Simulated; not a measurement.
# NiO (Fm-3m): further runs on one cell

Aim: for NiO (Fm-3m) in the cell below, make these runs: field gradients and densities at the nuclei; the cell as listed in the source, atoms relaxed; band edges over the zone; levels beside the band edges.

Program: an electronic-structure code. Level of theory: DFT PBE, scalar-relativistic, plane waves, PAW. These are calculated values, not measurements.

## (1) Starting point

It takes space group R-3m (No. 166, trigonal). Conventional cell: a = 2.971 Å, b = 2.971 Å, c = 7.230 Å, α = 90.00°, β = 90.00°, γ = 120.00°. Around Ni (site symmetry -3m) lie 6 O at 2.10 Å. O (site symmetry -3m) has 6 Ni at 2.10 Å as nearest neighbours.

Coordinates:

```
CELL_PARAMETERS angstrom
0.00000 1.71517 4.81985
-1.48538 -0.85759 4.81985
1.48538 -0.85759 4.81985
ATOMIC_POSITIONS crystal
Ni 0.50000 0.50000 0.50000
O 0.25001 0.25001 0.25001
Ni 0.00000 0.00000 0.00000
O 0.74999 0.74999 0.74999
```

This cell comes from an earlier session at PBE: 9.210 Å³/atom at 0.00 GPa, on a 10×10×10 mesh. The large moments point both ways and cancel.

## (2) Field gradients and densities at the nuclei

The input, input.yaml:

```yaml
crystal:
  lattice:
    - [0.0, 1.7151741836, 4.8198451907]
    - [-1.4853844149, -0.8575870918, 4.8198451907]
    - [1.4853844149, -0.8575870918, 4.8198451907]
  atoms:
    - { symbol: Ni, position: [0.5, -0.5, 0.5], spin: 1.51 }
    - { symbol: O, position: [0.2500064716, 0.2500064716, 0.2500064716] }
    - { symbol: Ni, position: [1.0, 0.0, 1.0], spin: -1.51 }
    - { symbol: O, position: [0.7499935284, 0.7499935284, 0.7499935284] }
basis:
  ecutwfc: 420
  ecutrho_ratio: 4
kpoints:
  mp_grid: { grid: [10, 10, 10] }
hamiltonian:
  xc: pbe
scf:
  occupations: { method: gaussian, width: 0.05 }
  lower_state_search: "off"
output:
  forces: true
  stress: true
  eigenvalues: true
  populations: true
  efg:
    contact_densities: true
    quadrupole_moments_barn: { Ni: 0.162, O: -0.02558 }
magnetization:
  spin_polarized: true
checkpoint:
  read: start.run
  write: ck
  compress: false
  write_wavefunctions: false
  write_every: 100000
```

The run starts from a saved state of the same cell, the folder start.run.

Launch:

```bash
> dft run input.yaml --threads 2 --pin off --max-ram 5120MiB --backend cpu --events-out ev --progress --plain --runs-dir out
```

The log of the run:

```text
Warning: RAYON_NUM_THREADS=2 ignored (pool sized by the plan → 2); use --threads N
basis.fft_grid_basis auto: the FFT boxes are laid along the combinations [[1, 0, -1], [0, 1, -1], [0, 0, 1]] of the cell's own vectors, 2.971, 2.971 and 5.116 Å long. The dense box has 20×20×36 points. Along the cell's own vectors, as sized, it would have 36×36×36, 3.24 times as many. Of the 12 symmetry operations that the crystal satisfies within crystal.symmetry.tolerance (time reversal apart; of a slab, those that keep its plane) the dense box along the cell's own vectors carries 12, and the one as laid loses 8 of those. basis.fft_grid_basis: typed keeps the cell's own vectors: state it where this run's energies or levels are differenced outside the engine with another run's, or held beside a run that keeps those vectors.
Engine: dft, aarch64-unknown-linux-gnu
Pseudopotentials: kind: paw
Pseudopotential: Ni, paw, valence charge 18, recommended cutoff 420 eV (normal), Ni.paw
Pseudopotential: O, paw, valence charge 6, recommended cutoff 420 eV (normal), O.paw
Functional definition: PBE
  parameter kappa = 0.804
  parameter beta = 0.06672455060314922
  exchange = pbe_x(kappa = kappa, mu = beta*pi^2/3)
  correlation = pbe_c(beta = beta)
Crystal: 4 atoms, lattice volume = 36.838 Å³
Basis set: ecut = 420 eV, 707 PW (Γ), FFT grids on a1−a3, a2−a3, a3, exchange–correlation on 40×40×72 points (8 copies of the dense FFT grid, shifted against one another)
Bands: 31, of which v1, the nominal top of the filled ones, is band 24 counted from 1 (23 counted from 0)
Symmetry: 12 space group operations
Space group: R-3m (ITA 166), of the structure as read, at distance tolerance 3.3e-5 Å
Magnetic group: BNS 166.97 (UNI 1327), of the structure as read, at distance tolerance 3.3e-5 Å
k-points: 116 of 1000
Non-local potential: Ni, projectors of the file, l = 0: 3, l = 1: 2, l = 2: 3, l = 3: 1
Non-local potential: O, projectors of the file, l = 0: 2, l = 1: 2, l = 2: 1
PAW form: soft (Blöchl's): semilocal exchange-correlation on the pseudo side does not see the compensation charge
PAW one-centre angular grid: Ni, 590 points (default); XC on 64 Gauss nodes
PAW one-centre angular grid: O, 110 points (default); XC on 64 Gauss nodes
Initial density: read from a saved state, or passed on in memory by an earlier SCF of this step, an earlier step, the calling program or the single point that the run made first
Starting moments: Σ|m| = 3.02 μB on 2 of 4 sites; this step starts from the density that it was given
Initial wavefunctions: pseudopotential atomic-orbital guess
Functional: x = pbe(κ = 0.804, μ = 0.2195149727645171), c = pbe(β = 0.06672455060314922)
iter 1 solved again at ethr=1.20e-8 eV; its pass at ethr=3.10e-3 eV (dr2=5.75e-6 eV) is discarded
SCF iter   1: F=—  HF=-12811.880961 eV  |F-HF|=—  |Δ(HF+E_count)|=         —  Δρ=3.80e-7 (↑3.80e-7 ↓3.58e-7)  dr2=1.14e-10  dr2_m=3.16e-12  M=0.000 μB ∫|m|=3.028 μB  β_m=0.30  ethr=1.20e-8  ⟨swp⟩=3.4  Hψ=47016  notcnv=0
eigensolver tolerance schedule: the retry pair's looser diagonalisation over-reported the residual by 50349.00 of it (diagonalisation noise at 0.24 of the residual, at the tolerance the schedule requests for it); recorded, not acted on — ethr = c·dr2/N_el stays at c = 1.0e-1
preconditioner: auto → none  [insulator: Δε(μ)=0.957 eV  Ē_g=12.124 eV  σ=0.050 eV  W_gap=1.00  n_scr=16 (ndim 8)  ℏωp=34.6 eV  f_vac=0.000  D(μ)=0.00/eV (n_scr^D=0)  ε∞_Penn≈9.1]
SCF iter   2: F=-12811.880961 eV  HF=-12811.880961 eV  |F-HF|=2.46e-10  |Δ(HF+E_count)|=   3.33e-9  Δρ=5.27e-7 (↑4.68e-7 ↓5.27e-7)  dr2=2.72e-10  dr2_m=6.69e-12  M=0.000 μB ∫|m|=3.028 μB  ethr=1.00e-12  ⟨swp⟩=5.9  Hψ=25634  notcnv=0
SCF 1 converged in 2 iterations: F = -12811.880961 eV  dr2 = 2.72e-10
SCF converged after 2 iterations
Magnetization: 0.0000 μB (24.0000 up, 24.0000 down)
Absolute magnetization: 3.0269 μB (∫|ρ↑−ρ↓|, with the PAW one-centre terms)
Spin contamination: 1.5225 ħ² per cell (⟨S²⟩ above its minimum at these occupations)
Per-site moments (μB) at R_I (Å): [(1.3709498112724947, 0.8646751490214468), (7.70578489339776e-8, 0.8646307702600092), (-1.3709212751228916, 0.8646307702600092), (7.705784915498187e-8, 0.8646307702600092)]
Free energy (F): -12811.880961 eV
Harris-Foulkes:  -12811.880961 eV  (|F-HF|=2.46e-10)
Internal energy: -12811.880961 eV  (E = F + TS)
E sigma→0 (E₀):  -12811.880961 eV
Fermi energy:    14.142852 eV
--- Per-component energies (eV) ---
  E_band       = -662.688634
  E_kinetic    = 903.578560
  E_local      = -8037.582132  (includes V_loc(G=0)·N_el)
  E_nonlocal   = 1385.451804
  E_hartree    = 3311.227521
  E_xc         = -311.903765
  E_vxc        = -400.082218  (∫ρ·V_xc dr)
  E_paw        = -3584.759188  (= ΣΔE_a)
  E_vpaw       = -1136.516692  (= ΣTr[D̂ρ^β])
  E_aug_tail   = 0.005839  (compensation charges beyond the density's cutoff)
  E_ewald      = -6477.899601
  E_smearing   = -0.000000  (= −TS)
  E_closure    = 0.000000  (closes the sum)
  Σ components = -12811.880961   (vs F -12811.880961, Δ=0.00e0)
--- Forces (eV/Å), atoms counted from 1 ---
  atom   1  Ni     0.00000000    -0.00000000    -0.00000000
  atom   2  O     -0.00000000    -0.00000000    -0.00100082
  atom   3  Ni    -0.00000000     0.00000000    -0.00000000
  atom   4  O      0.00000000     0.00000000     0.00100082
  max |Σ_I F_I| component: 2.17e-19 eV/Å
--- Stress (GPa, compression-positive) ---
        0.007510      -0.000000       0.000000
       -0.000000       0.007510       0.000000
        0.000000       0.000000      -0.009671
  P = ⅓ Tr σ = 0.0018 GPa (0.018 kbar)
--- PAW observables at the nuclei: V_zz in 10²¹ V/m², potentials from the cell's mean, atoms counted from 1 ---
  atom   1  Ni V_zz =    +0.090467   η = 0.0000   by run symmetry: allowed   C_q = +0.3544 MHz
            electrostatic potential = -3571.847556 V   contact ρ = 130385.684426 e/Å³   contact ρ_s (e/Å³): all electrons -2.921497, valence +1.195911
  atom   2  O  V_zz =    -0.420126   η = 0.0000   by run symmetry: allowed   C_q = +0.2599 MHz
            electrostatic potential = -627.334058 V   contact ρ = 2158.449597 e/Å³   contact ρ_s (e/Å³): all electrons -0.000490, valence -0.000474
  atom   3  Ni V_zz =    +0.089530   η = 0.0000   by run symmetry: allowed   C_q = +0.3507 MHz
            electrostatic potential = -3571.847688 V   contact ρ = 130385.689248 e/Å³   contact ρ_s (e/Å³): all electrons +2.920862, valence -1.196517
  atom   4  O  V_zz =    -0.420126   η = 0.0000   by run symmetry: allowed   C_q = +0.2599 MHz
            electrostatic potential = -627.334058 V   contact ρ = 2158.449597 e/Å³   contact ρ_s (e/Å³): all electrons -0.000490, valence -0.000474
--- Band table (eV; the first three rows and the last of 232) ---
  k-point 0 ↑: bands = ["-90.0875", "-88.3050", "-50.4853", "-50.4689", "-50.4689", "-48.7471", "-48.7322", "-48.7322", "-5.9431", "-4.5568", "6.2115", "8.7448", "8.7448", "11.3755", "11.3755", "11.4271", "11.8366", "11.8366", "11.9554", "12.1719", "12.1719", "13.1097", "13.1097", "13.3849", "15.7421", "15.7421", "15.7675", "19.7607", "24.3056", "28.1548", "28.1548"]
  k-point 1 ↑: bands = ["-90.0874", "-88.3048", "-50.4850", "-50.4709", "-50.4694", "-48.7468", "-48.7345", "-48.7328", "-5.8408", "-4.5416", "6.3860", "8.6903", "8.7736", "10.3728", "10.9458", "10.9643", "11.8920", "12.1482", "12.1726", "12.2719", "12.6388", "13.1512", "13.1829", "13.3689", "15.4027", "15.6785", "16.4473", "20.3751", "24.1596", "27.3445", "28.4095"]
  k-point 2 ↑: bands = ["-90.0869", "-88.3044", "-50.4842", "-50.4762", "-50.4707", "-48.7461", "-48.7404", "-48.7343", "-5.5604", "-4.5005", "6.8518", "8.4956", "8.8445", "9.0424", "10.2790", "10.3972", "11.8508", "12.2877", "12.3690", "12.5834", "12.8745", "13.2074", "13.3120", "13.4326", "14.9796", "15.5261", "17.9266", "21.7137", "23.7811", "25.9336", "28.1998"]
  k-point 115 ↓: bands = ["-90.0875", "-88.3050", "-50.4851", "-50.4689", "-50.4689", "-48.7473", "-48.7322", "-48.7322", "-5.3152", "-5.3077", "8.2523", "8.2938", "9.2416", "9.2416", "10.0011", "10.0011", "11.9578", "11.9578", "12.3592", "12.9041", "12.9041", "13.0436", "13.5718", "13.5718", "15.2264", "15.2264", "18.4374", "18.5705", "26.4182", "26.5047", "30.4268"]
--- Löwdin populations: 4 sites ---
  site symbol       q [e]    m [muB]
     0     Ni     16.9623     1.3439
     1      O      6.9289    -0.0000
     2     Ni     16.9622    -1.3439
     3      O      6.9289    -0.0000
  spilling = 0.004536 (of n_electrons = 48.000000)
```

Wall time 8.9 s (2 threads of Arm Neoverse V1, shared host); peak memory 0.5 GiB.

This gives: volume 9.210 Å³/atom, pressure 0.00 GPa, mesh gap 0.96 eV, moments in the atoms' spheres Ni 1.37, -1.37 μB.

```tsv
site	Vzz (10²¹ V/m²)	η	isotope	CQ (MHz)
Ni1	0.090	0.00	61Ni	0.35
O2	-0.420	0.00	17O	0.26
Ni3	0.090	0.00	61Ni	0.35
O4	-0.420	0.00	17O	0.26
```

[end of part 1 of 3]
